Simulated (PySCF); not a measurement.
# SrO⁻: changing the method, part 3 of 3

PySCF 2.14.0; each run moves one setting of the base script, with the edits that it forces. Earlier steps stand in the parts before.

## (5) CASSCF (ROHF)

Run 3 changes step after the SCF: optimize → casscf; SCF type: UKS → ROHF; functional: wb97 → none (Hartree–Fock); active space: none → 5 electrons in 6 orbitals.

File input.py:

```python
from pyscf import gto, scf, mcscf

mol = gto.M(
    atom='Sr 0 0 0; O 0 0 2.241',
    basis='crenbl',
    ecp={'Sr': 'crenbl', 'O': 'crenbl'},
    charge=-1,
    spin=1,
    verbose=4,
)
mf = scf.ROHF(mol)
mf = mf.newton()
mf.kernel()
mc = mcscf.CASSCF(mf, 6, 5)
mc.kernel()
mc.analyze()
mf.dip_moment()
print('orbital energies (hartree):', mf.mo_energy[..., max(0, mol.nelec[1]-3):mol.nelec[0]+3].round(4))
```

Command:

```console
> OMP_NUM_THREADS=1 python input.py
```

Log:

```text
PySCF version 2.14.0

[INPUT] verbose = 4
[INPUT] num. atoms = 2
[INPUT] num. electrons = 17
[INPUT] charge = -1
[INPUT] spin (= nelec alpha-beta = 2S) = 1
[INPUT] symmetry False subgroup None
[INPUT] Mole.unit = angstrom
[INPUT] Symbol           X                Y                Z      unit          X                Y                Z       unit  Magmom
[INPUT]  1 Sr     0.000000000000   0.000000000000   0.000000000000 AA    0.000000000000   0.000000000000   0.000000000000 Bohr   0.0
[INPUT]  2 O      0.000000000000   0.000000000000   2.241000000000 AA    0.000000000000   0.000000000000   4.234876245150 Bohr   0.0

nuclear repulsion = 14.1680645493976
number of shells = 18
number of NR pGTOs = 36
number of NR cGTOs = 36
basis = crenbl
ecp = {'Sr': 'crenbl', 'O': 'crenbl'}

******** <class 'pyscf.soscf.newton_ah.SecondOrderROHF'> ********
method = SecondOrderROHF
initial guess = minao
damping factor = 0
level_shift factor = 0
DIIS = <class 'pyscf.scf.diis.CDIIS'>
diis_start_cycle = 1
diis_space = 8
diis_damp = 0
SCF conv_tol = 1e-09
SCF conv_tol_grad = None
SCF max_cycles = 50
direct_scf = True
direct_scf_tol = 1e-13
num. doubly occ = 8  num. singly occ = 1
******** <class 'pyscf.scf.rohf.ROHF'> Newton solver flags ********
SCF tol = 1e-09
conv_tol_grad = None
max. SCF cycles = 50
direct_scf = True
direct_scf_tol = 1e-13
max_cycle_inner = 12
max_stepsize = 0.05
ah_start_tol = 1e+09
ah_level_shift = 0
ah_conv_tol = 1e-12
ah_lindep = 1e-14
ah_start_cycle = 1
ah_max_cycle = 40
ah_grad_trust_region = 2.5
kf_interval = 4
kf_trust_region = 5
canonicalization = True
Set conv_tol_grad to 3.16228e-05
  HOMO = -0.197843763262647  LUMO = -0.00777356458572272  gap/eV = 5.17207
Initial guess E= -45.5003830710336  |g|= 1.28735
macro= 0  E= -45.7749786382216  delta_E= -0.274596  |g|= 1.59533  3 KF 15 JK
macro= 1  E= -45.8761889428697  delta_E= -0.10121  |g|= 0.104578  3 KF 19 JK
macro= 2  E= -45.8774032329746  delta_E= -0.00121429  |g|= 0.00467097  3 KF 11 JK
macro= 3  E= -45.8775143179416  delta_E= -0.000111085  |g|= 0.00252031  2 KF 8 JK
macro= 4  E= -45.8774292558875  delta_E= 8.50621e-05  |g|= 0.0036531  2 KF 7 JK
macro= 5  E= -45.8790568497343  delta_E= -0.00162759  |g|= 0.00376332  2 KF 8 JK
macro= 6  E= -45.9574616373053  delta_E= -0.0784048  |g|= 0.120839  3 KF 20 JK
macro= 7  E= -45.9805877131919  delta_E= -0.0231261  |g|= 0.12312  2 KF 8 JK
macro= 8  E= -45.9816700264639  delta_E= -0.00108231  |g|= 8.91614e-05  3 KF 12 JK
macro= 9  E= -45.9816700264641  delta_E= -1.7053e-13  |g|= 1.05518e-05  1 KF 2 JK
Canonicalize SCF orbitals
macro X = 10  E=-45.9816700264641  |g|= 1.05518e-05  total 25 KF 121 JK
converged SCF energy = -45.9816700264641

******** <class 'pyscf.mcscf.mc1step.CASSCF'> ********
CAS (3e+2e, 6o), ncore = 6, nvir = 24
max_cycle_macro = 50
max_cycle_micro = 4
conv_tol = 1e-07
conv_tol_grad = None
orbital rotation max_stepsize = 0.02
orbital rotation threshold for CI restart = 0.01
augmented hessian ah_max_cycle = 30
augmented hessian ah_conv_tol = 1e-12
augmented hessian ah_linear dependence = 1e-14
augmented hessian ah_level shift = 1e-08
augmented hessian ah_start_tol = 2.5
augmented hessian ah_start_cycle = 3
augmented hessian ah_grad_trust_region = 3
kf_trust_region = 3
kf_interval = 4
ci_response_space = 4
ci_grad_trust_region = 3
with_dep4 0
natorb = False
canonicalization = True
sorting_mo_energy = False
ao2mo_level = 2
internal_rotation = False
******** <class 'pyscf.fci.direct_spin1.FCISolver'> ********
max. cycles = 50
conv_tol = 1e-08
davidson only = False
linear dependence = 1e-12
level shift = 0.001
max iter space = 12
nroots = 1
pspace_size = 400
spin = None
CASCI E = -45.9877036198537  S^2 = 0.7500000
Set conv_tol_grad to 0.000316228
macro iter   1 ( 21 JK    4 micro), CASSCF E = -45.9953517670823  dE = -7.64814723e-03  S^2 = 0.7500000
               |grad[o]|=0.0101  |grad[c]|=0.00725  |ddm|=0.0968  |maxRot[o]|=0.313
macro iter   2 ( 21 JK    4 micro), CASSCF E = -45.9972519562529  dE = -1.90018917e-03  S^2 = 0.7500000
               |grad[o]|=0.00763  |grad[c]|=0.00242  |ddm|=0.0215  |maxRot[o]|=0.314
macro iter   3 ( 21 JK    4 micro), CASSCF E = -45.9983732283835  dE = -1.12127213e-03  S^2 = 0.7500000
               |grad[o]|=0.00535  |grad[c]|=0.0011  |ddm|=0.011  |maxRot[o]|= 0.28
macro iter   4 ( 14 JK    4 micro), CASSCF E = -45.9985883216665  dE = -2.15093283e-04  S^2 = 0.7500000
               |grad[o]|=0.00236  |grad[c]|=0.000484  |ddm|=0.00919  |maxRot[o]|=0.129
macro iter   5 (  4 JK    1 micro), CASSCF E = -45.9985884431049  dE = -1.21438383e-07  S^2 = 0.7500000
               |grad[o]|=5.54e-05  |grad[c]|=9.6e-05  |ddm|=0.000124  |maxRot[o]|=0.0032
macro iter   6 (  3 JK    1 micro), CASSCF E = -45.9985884649204  dE = -2.18155947e-08  S^2 = 0.7500000
               |grad[o]|=3.62e-05  |grad[c]|=5.72e-05  |ddm|=8.95e-05  |maxRot[o]|=0.0025
1-step CASSCF converged in   6 macro ( 84 JK  18 micro) steps
CASSCF canonicalization
Density matrix diagonal elements [1.9876251  1.85355864 1.01094989 0.06868913 0.06117976 0.01799747]
CASSCF energy = -45.9985884649204
CASCI E = -45.9985884649204  E(CI) = -3.91623420449027  S^2 = 0.7500000
Natural occ [1.98826836 1.85857661 1.00951142 0.06964397 0.05958167 0.01441797]
Natural orbital (expansion on meta-Lowdin AOs) in CAS space
               #1        #2        #3        #4        #5
0 Sr 4s         -0.00000   0.00220  -0.00320  -0.00000  -0.00000
0 Sr 5s          0.00000  -0.92313  -0.07356  -0.00000  -0.00000
0 Sr 6s         -0.00000  -0.16624  -0.05647   0.00000   0.00000
0 Sr 7s         -0.00000  -0.02883  -0.00689   0.00000   0.00000
0 Sr 8s          0.00000  -0.04044   0.02119  -0.00000  -0.00000
0 Sr 4px        -0.00000   0.00731  -0.02386  -0.00000  -0.00000
0 Sr 4py        -0.01151  -0.00000   0.00000  -0.05200  -0.04900
0 Sr 4pz         0.01067  -0.00000   0.00000   0.04820  -0.05287
0 Sr 5px        -0.00000  -0.05471  -0.04902  -0.00000   0.00000
0 Sr 5py         0.01730   0.00000  -0.00000  -0.01268  -0.01218
0 Sr 5pz         0.01603  -0.00000   0.00000  -0.01175   0.01314
0 Sr 6px        -0.00000  -0.01552  -0.15321   0.00000   0.00000
0 Sr 6py         0.07098   0.00000  -0.00000   0.72309   0.67289
0 Sr 6pz        -0.06579   0.00000  -0.00000  -0.67016   0.72603
0 Sr 7px         0.00000  -0.25584  -0.02942   0.00000   0.00000
0 Sr 7py        -0.00047   0.00000   0.00000  -0.06573  -0.05484
0 Sr 7pz        -0.00044  -0.00000  -0.00000  -0.06091   0.05917
0 Sr 8px         0.00000  -0.07847   0.00510  -0.00000   0.00000
0 Sr 8py        -0.00298  -0.00000   0.00000   0.01225   0.00585
0 Sr 8pz         0.00276  -0.00000   0.00000  -0.01136   0.00632
1 O 2s          -0.00000   0.13049  -0.05980   0.00000   0.00000
1 O 3s          -0.00000   0.10999   0.01983   0.00000   0.00000
1 O 4s          -0.00000   0.06838  -0.01270   0.00000  -0.00000
1 O 5s          -0.00000   0.03579   0.00253   0.00000   0.00000
1 O 2px          0.72668   0.00000  -0.00000  -0.07470  -0.05501
1 O 2py         -0.67350   0.00000  -0.00000   0.06923  -0.05935
1 O 2pz          0.00000  -0.08472   0.97881   0.00000  -0.00000
1 O 3px          0.05926   0.00000  -0.00000   0.03704   0.01465
1 O 3py         -0.05492   0.00000  -0.00000  -0.03433   0.01581
1 O 3pz          0.00000   0.02143   0.02548  -0.00000  -0.00000
1 O 4px          0.02590   0.00000  -0.00000  -0.00044  -0.00725
1 O 4py         -0.02400   0.00000  -0.00000   0.00041  -0.00783
1 O 4pz          0.00000   0.00786   0.02518  -0.00000  -0.00000
1 O 5px          0.01414   0.00000  -0.00000   0.02810   0.02015
1 O 5py         -0.01311   0.00000  -0.00000  -0.02604   0.02174
1 O 5pz         -0.00000   0.00657  -0.00776  -0.00000  -0.00000
               #6
0 Sr 4s          0.00035
0 Sr 5s         -0.22383
0 Sr 6s         -0.08110
0 Sr 7s         -0.04354
0 Sr 8s         -0.01308
0 Sr 4px        -0.01972
0 Sr 4py         0.00000
0 Sr 4pz         0.00000
0 Sr 5px        -0.10796
0 Sr 5py         0.00000
0 Sr 5pz        -0.00000
0 Sr 6px        -0.01248
0 Sr 6py        -0.00000
0 Sr 6pz        -0.00000
0 Sr 7px         0.94847
0 Sr 7py         0.00000
0 Sr 7pz        -0.00000
0 Sr 8px        -0.11204
0 Sr 8py        -0.00000
0 Sr 8pz        -0.00000
1 O 2s           0.03067
1 O 3s           0.02811
1 O 4s          -0.05884
1 O 5s           0.10200
1 O 2px         -0.00000
1 O 2py         -0.00000
1 O 2pz          0.00035
1 O 3px          0.00000
1 O 3py          0.00000
1 O 3pz         -0.02648
1 O 4px          0.00000
1 O 4py          0.00000
1 O 4pz          0.00595
1 O 5px          0.00000
1 O 5py          0.00000
1 O 5pz         -0.02395
<mo_coeff-mcscf|mo_coeff-hf>  1      1        0.99999031
<mo_coeff-mcscf|mo_coeff-hf>  2      2        0.99978710
<mo_coeff-mcscf|mo_coeff-hf>  3      3        0.89563398
<mo_coeff-mcscf|mo_coeff-hf>  3      4        0.44479105
<mo_coeff-mcscf|mo_coeff-hf>  4      3       -0.44468417
<mo_coeff-mcscf|mo_coeff-hf>  4      4        0.89541878
<mo_coeff-mcscf|mo_coeff-hf>  5      5        0.99977349
<mo_coeff-mcscf|mo_coeff-hf>  6      6        0.99999935
<mo_coeff-mcscf|mo_coeff-hf>  7      7        0.99975738
<mo_coeff-mcscf|mo_coeff-hf>  8      8        0.99955110
<mo_coeff-mcscf|mo_coeff-hf>  9      9        0.99999300
<mo_coeff-mcscf|mo_coeff-hf>  10     10       0.84638829
<mo_coeff-mcscf|mo_coeff-hf>  10     15       0.48466016
<mo_coeff-mcscf|mo_coeff-hf>  11     11       0.84190103
<mo_coeff-mcscf|mo_coeff-hf>  11     14       0.48801751
<mo_coeff-mcscf|mo_coeff-hf>  12     12       0.62217463
<mo_coeff-mcscf|mo_coeff-hf>  12     16       0.72691000
<mo_coeff-mcscf|mo_coeff-hf>  13     12      -0.75036191
<mo_coeff-mcscf|mo_coeff-hf>  13     13      -0.48205287
<mo_coeff-mcscf|mo_coeff-hf>  13     16       0.45141935
<mo_coeff-mcscf|mo_coeff-hf>  14     11      -0.49872182
<mo_coeff-mcscf|mo_coeff-hf>  14     14       0.56831404
<mo_coeff-mcscf|mo_coeff-hf>  14     15       0.62014286
<mo_coeff-mcscf|mo_coeff-hf>  15     10       0.48950825
<mo_coeff-mcscf|mo_coeff-hf>  15     14       0.62481594
<mo_coeff-mcscf|mo_coeff-hf>  15     15      -0.57259658
<mo_coeff-mcscf|mo_coeff-hf>  16     13       0.82745347
<mo_coeff-mcscf|mo_coeff-hf>  16     16       0.51609738
<mo_coeff-mcscf|mo_coeff-hf>  17     17       0.99969675
<mo_coeff-mcscf|mo_coeff-hf>  18     18       0.92688446
<mo_coeff-mcscf|mo_coeff-hf>  19     19       0.92691549
<mo_coeff-mcscf|mo_coeff-hf>  20     20       0.99967032
<mo_coeff-mcscf|mo_coeff-hf>  21     21       0.59272467
<mo_coeff-mcscf|mo_coeff-hf>  21     22       0.80524853
<mo_coeff-mcscf|mo_coeff-hf>  22     21       0.80528443
<mo_coeff-mcscf|mo_coeff-hf>  22     22      -0.59275112
<mo_coeff-mcscf|mo_coeff-hf>  23     23       0.99982606
<mo_coeff-mcscf|mo_coeff-hf>  24     24       0.99974529
<mo_coeff-mcscf|mo_coeff-hf>  25     25       0.99994866
<mo_coeff-mcscf|mo_coeff-hf>  26     26       0.85157806
<mo_coeff-mcscf|mo_coeff-hf>  26     27      -0.52421843
<mo_coeff-mcscf|mo_coeff-hf>  27     26       0.52422046
<mo_coeff-mcscf|mo_coeff-hf>  27     27       0.85158135
<mo_coeff-mcscf|mo_coeff-hf>  28     28       0.99999733
<mo_coeff-mcscf|mo_coeff-hf>  29     30       0.99060719
<mo_coeff-mcscf|mo_coeff-hf>  30     29       0.99060720
<mo_coeff-mcscf|mo_coeff-hf>  31     31       0.99999978
<mo_coeff-mcscf|mo_coeff-hf>  32     32       0.88386492
<mo_coeff-mcscf|mo_coeff-hf>  32     33      -0.46774223
<mo_coeff-mcscf|mo_coeff-hf>  33     32       0.46774223
<mo_coeff-mcscf|mo_coeff-hf>  33     33       0.88386492
<mo_coeff-mcscf|mo_coeff-hf>  34     34       0.99999999
<mo_coeff-mcscf|mo_coeff-hf>  35     35       0.99999999
<mo_coeff-mcscf|mo_coeff-hf>  36     36       1.00000000
** Largest CI components **
  [alpha occ-orbitals] [beta occ-orbitals]            CI coefficient
  [0 1 2]              [0 1]                          -0.957789401672
  [0 2 3]              [0 3]                          -0.169735088807
  [0 2 4]              [0 4]                          -0.171228961433
 ** Mulliken pop on meta-lowdin orthogonal AOs  **
 ** Mulliken pop  **
pop of  0 Sr 4s           1.95357
pop of  0 Sr 5s           1.63483
pop of  0 Sr 6s           0.05725
pop of  0 Sr 7s           0.00383
pop of  0 Sr 8s           0.04672
pop of  0 Sr 4px          0.00929
pop of  0 Sr 4py          0.19696
pop of  0 Sr 4pz          0.19695
pop of  0 Sr 5px          0.12032
pop of  0 Sr 5py          1.79378
pop of  0 Sr 5pz          1.79379
pop of  0 Sr 6px          1.76723
pop of  0 Sr 6py          0.07932
pop of  0 Sr 6pz          0.07814
pop of  0 Sr 7px          0.13886
pop of  0 Sr 7py          0.00371
pop of  0 Sr 7pz          0.00370
pop of  0 Sr 8px          0.01233
pop of  0 Sr 8py          0.00405
pop of  0 Sr 8pz          0.00405
pop of  1 O 2s            1.92564
pop of  1 O 3s            0.04223
pop of  1 O 4s            0.03205
pop of  1 O 5s            0.05277
pop of  1 O 2px           1.96196
pop of  1 O 2py           1.96332
pop of  1 O 2pz           1.03653
pop of  1 O 3px           0.01483
pop of  1 O 3py           0.01479
pop of  1 O 3pz           0.03626
pop of  1 O 4px           0.00249
pop of  1 O 4py           0.00249
pop of  1 O 4pz           0.00128
pop of  1 O 5px           0.00158
pop of  1 O 5py           0.00157
pop of  1 O 5pz           0.01152
 ** Mulliken atomic charges  **
charge of    0Sr =      0.10132
charge of    1O =     -1.10132
Mulliken spin population analysis on meta-Lowdin AOs:
 ** Mulliken pop on meta-lowdin orthogonal AOs  **
 ** Mulliken pop  **
pop of  0 Sr 4s           0.00001
pop of  0 Sr 5s           0.01178
pop of  0 Sr 6s           0.00312
pop of  0 Sr 7s           0.00005
pop of  0 Sr 8s           0.00049
pop of  0 Sr 4px          0.00057
pop of  0 Sr 4py         -0.00001
pop of  0 Sr 4pz         -0.00001
pop of  0 Sr 5px          0.00233
pop of  0 Sr 5py          0.00001
pop of  0 Sr 5pz          0.00001
pop of  0 Sr 6px          0.02311
pop of  0 Sr 6py         -0.00007
pop of  0 Sr 6pz         -0.00006
pop of  0 Sr 7px          0.00223
pop of  0 Sr 7py          0.00001
pop of  0 Sr 7pz          0.00001
pop of  0 Sr 8px          0.00007
pop of  0 Sr 8py          0.00000
pop of  0 Sr 8pz          0.00000
pop of  1 O 2s            0.00396
pop of  1 O 3s            0.00044
pop of  1 O 4s            0.00026
pop of  1 O 5s            0.00001
pop of  1 O 2px           0.00081
pop of  1 O 2py           0.00070
pop of  1 O 2pz           0.94902
pop of  1 O 3px          -0.00007
pop of  1 O 3py          -0.00006
pop of  1 O 3pz           0.00062
pop of  1 O 4px          -0.00000
pop of  1 O 4py          -0.00000
pop of  1 O 4pz           0.00062
pop of  1 O 5px          -0.00001
pop of  1 O 5py          -0.00001
pop of  1 O 5pz           0.00006
 ** Mulliken atomic charges  **
charge of    0Sr =      9.95635
charge of    1O =      5.04365
spop of 0 Sr 4s         0.00001
spop of 0 Sr 5s         0.01178
spop of 0 Sr 6s         0.00312
spop of 0 Sr 7s         0.00005
spop of 0 Sr 8s         0.00049
spop of 0 Sr 4px        0.00057
spop of 0 Sr 4py       -0.00001
spop of 0 Sr 4pz       -0.00001
spop of 0 Sr 5px        0.00233
spop of 0 Sr 5py        0.00001
spop of 0 Sr 5pz        0.00001
spop of 0 Sr 6px        0.02311
spop of 0 Sr 6py       -0.00007
spop of 0 Sr 6pz       -0.00006
spop of 0 Sr 7px        0.00223
spop of 0 Sr 7py        0.00001
spop of 0 Sr 7pz        0.00001
spop of 0 Sr 8px        0.00007
spop of 0 Sr 8py        0.00000
spop of 0 Sr 8pz        0.00000
spop of 1 O 2s          0.00396
spop of 1 O 3s          0.00044
spop of 1 O 4s          0.00026
spop of 1 O 5s          0.00001
spop of 1 O 2px         0.00081
spop of 1 O 2py         0.00070
spop of 1 O 2pz         0.94902
spop of 1 O 3px        -0.00007
spop of 1 O 3py        -0.00006
spop of 1 O 3pz         0.00062
spop of 1 O 4px        -0.00000
spop of 1 O 4py        -0.00000
spop of 1 O 4pz         0.00062
spop of 1 O 5px        -0.00001
spop of 1 O 5py        -0.00001
spop of 1 O 5pz         0.00006
Mulliken atomic spins:
spin of  0Sr =      0.04365
spin of  1O =      0.95635

WARN: System has nonzero charge -1; the dipole moment is origin-dependent.
Location of origin: [0. 0. 0.]

Dipole moment(X, Y, Z, Debye): -0.00000,  0.00000,  0.51842
orbital energies (hartree): [-0.2363 -0.2363 -0.0204  0.0315  0.1439  0.1439  0.1749]
```

It took 2.8 s on 1 thread of Arm Neoverse V1, shared host.

This run: E(SCF) = -45.981670 Eh, 10 macro-iterations, E(CAS) − E(SCF) = -0.01692 Eh.

The bond length is a typed value, not an optimised one. The dipole of an ion depends on the origin.

Natural occupations of the active orbitals: 1.99, 1.86, 1.01, 0.07, 0.06, 0.01. 1 lie more than 0.1 from a whole number, so several configurations matter.

## (6) Comparison

What follows sums up all 3 parts.

| run | E(SCF) (hartree) | from base (eV) | cycles | gap, α spin (eV) | after the SCF |
| --- | --- | --- | --- | --- | --- |
| base | -46.568940 | 0 | 8 macro | 4.78 | bond 2.346 Å, -0.050 eV |
| MP2 (UHF) | -45.983102 | not comparable | 5 macro | 4.34 | MP2 correlation -3.717 eV |
| TDA | -46.568940 | 0.0000 | 8 macro | 4.78 | lowest root found 0.33 eV |
| CASSCF (ROHF) | -45.981670 | not comparable | 10 macro | n/a | CASSCF correlation -0.460 eV |

SCF columns refer to the geometry typed in the script.

Wall time on 1 thread of Arm Neoverse V1, shared host, start-up included: base 17 s; MP2 (UHF) 0.97 s; TDA 19 s; CASSCF (ROHF) 2.8 s.

In words: Total energies from different bases, Hamiltonians or methods carry different errors, so properties are taken as differences within one set-up.
